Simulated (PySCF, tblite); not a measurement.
# C7H5O2Se−: geometry, infrared bands and NMR shifts

Aim: predict the infrared bands and NMR shifts of C7H5O2Se− (`O=C(O)c1cccc([Se-])c1`).

Computed with tblite 0.8.0 and PySCF 2.14.0, with density-fitted response routines of our own, on a single molecule in the gas phase. Atoms are numbered from 0 throughout.

## (1) The molecule as given

15 atoms, charge -1, multiplicity 1; geometry from: force field or distance geometry start.

Bonds of the start (Å): O0–C1 1.28, C1–O2 1.41, C1–C3 1.45, C3–C4 1.38, C4–C5 1.38, C5–C6 1.38, C6–C7 1.38, C7–Se8 2.14, C7–C9 1.36, C9–C3 1.37, O2–H10 1.02, C4–H11 1.09, C5–H12 1.07, C6–H13 1.09, C9–H14 1.09.

## (2) Optimising the geometry with GFN2-xTB

What the job is given:

```
{"job": {"kind": "relax", "xc": "GFN2-xTB", "basis": "xTB"}, "charge": -1, "multiplicity": 1}
O      2.689400    -1.428100     0.189100
C      2.044300    -0.340800     0.403100
O      2.765400     0.759600     0.900800
C      0.614000    -0.227200     0.168700
C     -0.166900    -1.265500    -0.288600
C     -1.524300    -1.147700    -0.517200
C     -2.124400     0.060800    -0.250900
C     -1.324200     1.082000     0.230000
Se    -2.267600     2.955000     0.645000
C      0.012600     0.976200     0.452800
H      3.767400     0.722100     1.074700
H      0.302500    -2.221400    -0.507700
H     -2.152600    -1.938800    -0.874300
H     -3.192000     0.172600    -0.415300
H      0.552200     1.849200     0.825500
```

Run with:

```bash
> OMP_NUM_THREADS=1 python probes_run.py task.json out
```

The driver reads the jobs from task.json and runs them one after another.

The program printed:

```text
step      E/eV     max force
  0    -791.00685    5.020
  1    -791.43362    4.533
  2    -791.71715    1.578
  3    -791.85030    0.933
  4    -791.89403    0.664
  5    -791.94056    0.590
  6    -791.96191    0.467
  7    -791.97620    0.254
  8    -791.98160    0.264
  9    -791.98542    0.174
 10    -791.98749    0.129
 11    -791.98884    0.098
 12    -791.98966    0.077
 13    -791.99010    0.058
 14    -791.99035    0.068
 15    -791.99061    0.064
 16    -791.99096    0.043
 17    -791.99129    0.056
 18    -791.99151    0.042
 19    -791.99168    0.040
 20    -791.99191    0.056
 21    -791.99223    0.057
 22    -791.99251    0.048
 23    -791.99266    0.029
 24    -791.99271    0.020
 25    -791.99276    0.023
 26    -791.99283    0.021
 27    -791.99288    0.014
 28    -791.99289    0.006
```

The steps of the relaxation:

```
step  energy from step 0 (eV)  largest force (eV/Å)
   0                   0.0000                5.0199
   1                  -0.4268                4.5327
   2                  -0.7103                1.5782
   3                  -0.8434                0.9329
   4                  -0.8872                0.6644
   5                  -0.9337                0.5902
   6                  -0.9551                0.4670
   7                  -0.9693                0.2545
   8                  -0.9747                0.2641
   9                  -0.9786                0.1737
  10                  -0.9806                0.1293
  11                  -0.9820                0.0979
  12                  -0.9828                0.0768
  13                  -0.9832                0.0576
  14                  -0.9835                0.0676
  15                  -0.9838                0.0638
  16                  -0.9841                0.0430
  17                  -0.9844                0.0558
  18                  -0.9847                0.0422
  19                  -0.9848                0.0399
  20                  -0.9851                0.0565
  21                  -0.9854                0.0569
  22                  -0.9857                0.0484
  23                  -0.9858                0.0292
  24                  -0.9859                0.0200
  25                  -0.9859                0.0232
  26                  -0.9860                0.0209
  27                  -0.9860                0.0139
  28                  -0.9860                0.0058
```

Close pairs (by a distance rule), those that changed most:

```csv
bond,before (Å),after (Å),change (Å)
C7–Se8,2.138,1.872,-0.266
O0–C1,1.282,1.215,-0.068
C1–O2,1.407,1.352,-0.054
O2–H10,1.018,0.969,-0.049
C7–C9,1.359,1.391,+0.032
C3–C4,1.377,1.399,+0.022
C3–C9,1.375,1.391,+0.016
C9–H14,1.092,1.079,-0.013
```

The final coordinates are the input of the step that follows.

## (3) Vibrational analysis with GFN2-xTB

What the job is given:

```
{"job": {"kind": "ir", "xc": "GFN2-xTB", "basis": "xTB"}, "charge": -1, "multiplicity": 1}
O      2.676055    -1.377871     0.200410
C      2.049558    -0.358148     0.408082
O      2.684246     0.740087     0.876561
C      0.613131    -0.179239     0.195249
C     -0.126670    -1.264539    -0.287579
C     -1.484170    -1.117435    -0.496577
C     -2.107193     0.087348    -0.232928
C     -1.382290     1.178207     0.248027
Se    -2.236386     2.806207     0.600882
C     -0.014861     1.033320     0.459368
H      3.624283     0.533720     0.986511
H      0.379859    -2.197529    -0.486360
H     -2.066070    -1.950951    -0.870591
H     -3.169074     0.203643    -0.396275
H      0.555166     1.871169     0.830860
```

The program printed:

```text
mode    cm-1     km/mol
  1      43.2      5.06
  2     123.3      4.47
  3     126.0      0.55
  4     162.1      2.21
  5     259.1      0.52
  6     295.9      0.58
  7     369.3      6.25
  8     374.0      1.63
  9     438.1      2.94
 10     484.3      3.81
 11     583.1     93.31
 12     605.1     27.55
 13     637.5     20.32
 14     647.1     36.20
 15     717.2    122.84
 16     785.9      0.68
 17     812.0     26.25
 18     856.5      1.50
 19     888.7      0.15
 20     918.6      0.04
 21     973.5      6.03
 22    1084.9    128.42
 23    1097.0    242.83
 24    1125.7     42.71
 25    1144.7     79.72
 26    1181.9      1.77
 27    1253.6     68.34
 28    1272.2    241.50
 29    1346.2      1.63
 30    1407.1     26.68
 31    1443.9     39.31
 32    1551.1     89.30
 33    1561.4    147.12
 34    1722.6    679.07
 35    3036.4     86.44
 36    3079.3     36.01
 37    3083.4     37.61
 38    3099.9      8.25
 39    3467.7     17.57
```

Which atoms move in the most intense modes:

```
cm⁻¹  km/mol                                 atoms
 583    93.3                     H10 67 %, C7 10 %
 717   122.8                      C1 48 %, C3 10 %
1085   128.4  H14 24 %, C7 14 %, H12 13 %, O2 12 %
1097   242.8             O2 19 %, C1 15 %, C7 15 %
1272   241.5            C1 33 %, C3 18 %, H12 15 %
1551    89.3    C4 33 %, C6 18 %, C3 15 %, C7 15 %
1561   147.1    C5 27 %, C9 24 %, C3 19 %, C6 14 %
1723   679.1                      C1 63 %, O0 33 %
```

## (4) Shielding tensors: PBE0/pcSseg-1

Settings changed since step 3:

```diff
@@ -1,2 +1,2 @@
-{"job": {"kind": "ir", "xc": "GFN2-xTB", "basis": "xTB"}, "charge": -1, "multiplicity": 1}
+{"job": {"kind": "nmr", "xc": "PBE0", "basis": "pcSseg-1"}, "charge": -1, "multiplicity": 1}
 O      2.676055    -1.377871     0.200410
```

Level: GIAO PBE0/pcSseg-1 NMR shielding, non-relativistic, gas phase.

The program printed:

```text
coarse grid: 66312 points
cycle   1  E = -2820.5782084072  dE =  9.163e-01  |g| = 1.125e+00  |ddm| = 4.307e+00
cycle   2  E = -2820.2915202989  dE =  2.867e-01  |g| = 1.610e+00  |ddm| = 3.061e+00
cycle   3  E = -2820.7493042394  dE = -4.578e-01  |g| = 4.055e-01  |ddm| = 2.073e+00
cycle   4  E = -2820.7764876110  dE = -2.718e-02  |g| = 1.464e-01  |ddm| = 4.580e-01
cycle   5  E = -2820.7801034192  dE = -3.616e-03  |g| = 3.321e-02  |ddm| = 1.327e-01
cycle   6  E = -2820.7802787461  dE = -1.753e-04  |g| = 1.293e-02  |ddm| = 4.288e-02
cycle   7  E = -2820.7803180921  dE = -3.935e-05  |g| = 3.625e-03  |ddm| = 1.802e-02
cycle   8  E = -2820.7803218522  dE = -3.760e-06  |g| = 1.256e-03  |ddm| = 7.131e-03
final grid: 140808 points
cycle   9  E = -2820.7803601009  dE =  7.436e-07  |g| = 2.140e-03  |ddm| = 4.497e-03
cycle  10  E = -2820.7803568367  dE =  3.264e-06  |g| = 4.159e-03  |ddm| = 7.241e-03
cycle  11  E = -2820.7803612184  dE = -4.382e-06  |g| = 4.079e-04  |ddm| = 4.828e-03
cycle  12  E = -2820.7803612480  dE = -2.962e-08  |g| = 6.112e-05  |ddm| = 3.742e-04
cycle  13  E = -2820.7803612486  dE = -6.312e-10  |g| = 7.894e-06  |ddm| = 5.755e-05
converged SCF energy = -2820.7803612486

GIAO shielding tensors (ppm)
atom      isotropic    diamagn.    paramagn.     s11        s22        s33       span
  0 O      -57.163     403.758    -460.922   -259.238   -188.449    276.197    535.434
  1 C       10.973     246.556    -235.583    -86.205     45.302     73.823    160.028
  2 O      135.847     389.119    -253.272      4.760    141.099    261.681    256.921
  3 C       61.582     259.231    -197.650    -29.830     58.461    156.113    185.942
  4 C       67.854     248.212    -180.359    -30.914     58.223    176.252    207.167
  5 C       59.675     255.115    -195.440    -48.306     59.775    167.555    215.860
  6 C       40.132     247.965    -207.833    -67.163     51.438    136.122    203.285
  7 C        2.486     253.608    -251.121    -98.454    -57.497    163.410    261.864
  8 Se    1421.163    3001.309   -1580.146   1092.125   1205.818   1965.545    873.421
  9 C       43.963     244.418    -200.455    -48.545     41.105    139.328    187.873
 10 H       26.547      29.387      -2.840     21.795     23.624     34.223     12.428
 11 H       24.857      32.871      -8.013     21.563     24.778     28.232      6.668
 12 H       25.340      31.128      -5.789     22.319     25.826     27.873      5.554
 13 H       23.478      31.173      -7.695     19.650     21.590     29.194      9.544
 14 H       23.131      31.396      -8.265     17.974     20.220     31.198     13.224
```

Wall time 94 s (1 thread of Arm Neoverse N1, shared host); peak memory 1 GiB.

The references, computed at this level on geometries of the same kind, shield at (ppm): ¹H TMS 31.72, ¹³C TMS 186.9, ¹⁷O H2O 336.1, ⁷⁷Se Me2Se 1758. Their shielding less the atom's gives the shift. The references are single molecules in the gas phase, so shifts against H2O, NH3, PH3, H3PO4 or CFCl3 are not on the usual liquid scales and can be off by tens of ppm.

| atoms | environment | σ (ppm) | δ (ppm) |
| --- | --- | --- | --- |
| C7 | substituted aromatic carbon | 2.5 | 184.4 |
| C1 | carboxylic acid carbon | 11.0 | 176.0 |
| C6 | aromatic CH | 40.1 | 146.8 |
| C9 | aromatic CH | 44.0 | 143.0 |
| C5 | aromatic CH | 59.7 | 127.3 |
| C3 | substituted aromatic carbon | 61.6 | 125.3 |
| C4 | aromatic CH | 67.9 | 119.1 |
| H14 | hydrogen on an aromatic CH | 23.13 | 8.59 |
| H13 | hydrogen on an aromatic CH | 23.48 | 8.24 |
| H11 | hydrogen on an aromatic CH | 24.86 | 6.86 |
| H12 | hydrogen on an aromatic CH | 25.34 | 6.38 |
| H10 | hydrogen on an acid hydroxyl oxygen | 26.55 | 5.17 |
| O0 | carbonyl oxygen | -57.2 | 393.2 |
| O2 | acid hydroxyl oxygen | 135.8 | 200.2 |
| Se8 | selenium bonded to C | 1421 | 337 |

The run also stored atomic charges by several schemes (e):

| atoms | Mulliken | IAO | Hirshfeld | ESP fit |
| --- | --- | --- | --- | --- |
| O0 | -0.46 | -0.52 | -0.31 | -0.58 |
| C1 | 0.58 | 0.52 | 0.19 | 0.65 |
| O2 | -0.38 | -0.49 | -0.18 | -0.58 |
| C3 | -0.41 | -0.09 | -0.05 | -0.23 |
| C4 | -0.01 | -0.20 | -0.09 | -0.11 |
| C5 | -0.08 | -0.17 | -0.08 | -0.39 |
| C6 | 0.03 | -0.16 | -0.07 | 0.27 |
| C7 | -0.27 | -0.10 | -0.05 | -0.37 |
| Se8 | -0.55 | -0.58 | -0.55 | -0.64 |
| C9 | 0.16 | -0.15 | -0.07 | 0.27 |

Mayer bond orders: O0–C1 1.91, C1–O2 1.12, C1–C3 1.02, C3–C4 1.36, C4–C5 1.41, C5–C6 1.42, C6–C7 1.33, C7–Se8 1.12, C7–C9 1.30, C9–C3 1.34.

Ring of atoms C3, C4, C5, C6, C7, C9: NICS(0) -4.1, NICS(1) -7.6, NICS(1)zz -16.5 ppm (means of both faces).

## (5) Summary of results

| quantity | value |
| --- | --- |
| strongest single infrared mode (GFN2-xTB) | 1723 cm⁻¹, 679 km/mol |
| zero-point energy (GFN2-xTB) | 63.0 kcal/mol |
| ¹³C shifts against TMS (PBE0/pcSseg-1) | 184.4, 176.0, 146.8, 143.0, 127.3, 125.3, 119.1 ppm |
| ¹H shifts against TMS (PBE0/pcSseg-1) | 8.59, 8.24, 6.86, 6.38, 5.17 ppm |
| ¹⁷O shifts against H2O (PBE0/pcSseg-1) | 393.2, 200.2 ppm |
| ⁷⁷Se shifts against Me2Se (PBE0/pcSseg-1) | 337 ppm |

In words: Over 28 steps the energy fell by 0.986 eV; of the close pairs, C7–Se8 changed most, 2.138 to 1.872 Å. No mode is imaginary among the 39: a minimum at this level. The strongest single mode, at 1723 cm⁻¹, moves mainly C1 and O0. GFN2-xTB is a fitted tight-binding method: band positions and strengths are rough. Its intensities can rank the bands wrongly. At PBE0/pcSseg-1: The largest span, 873 ppm, is at Se8, where the paramagnetic term is -1580 ppm. NICS(1)zz of -16 ppm above the planar ring from C3 marks a diatropic (aromatic) ring current. Spin-orbit coupling is left out, which matters for shieldings and couplings at and beside the heavy atoms.
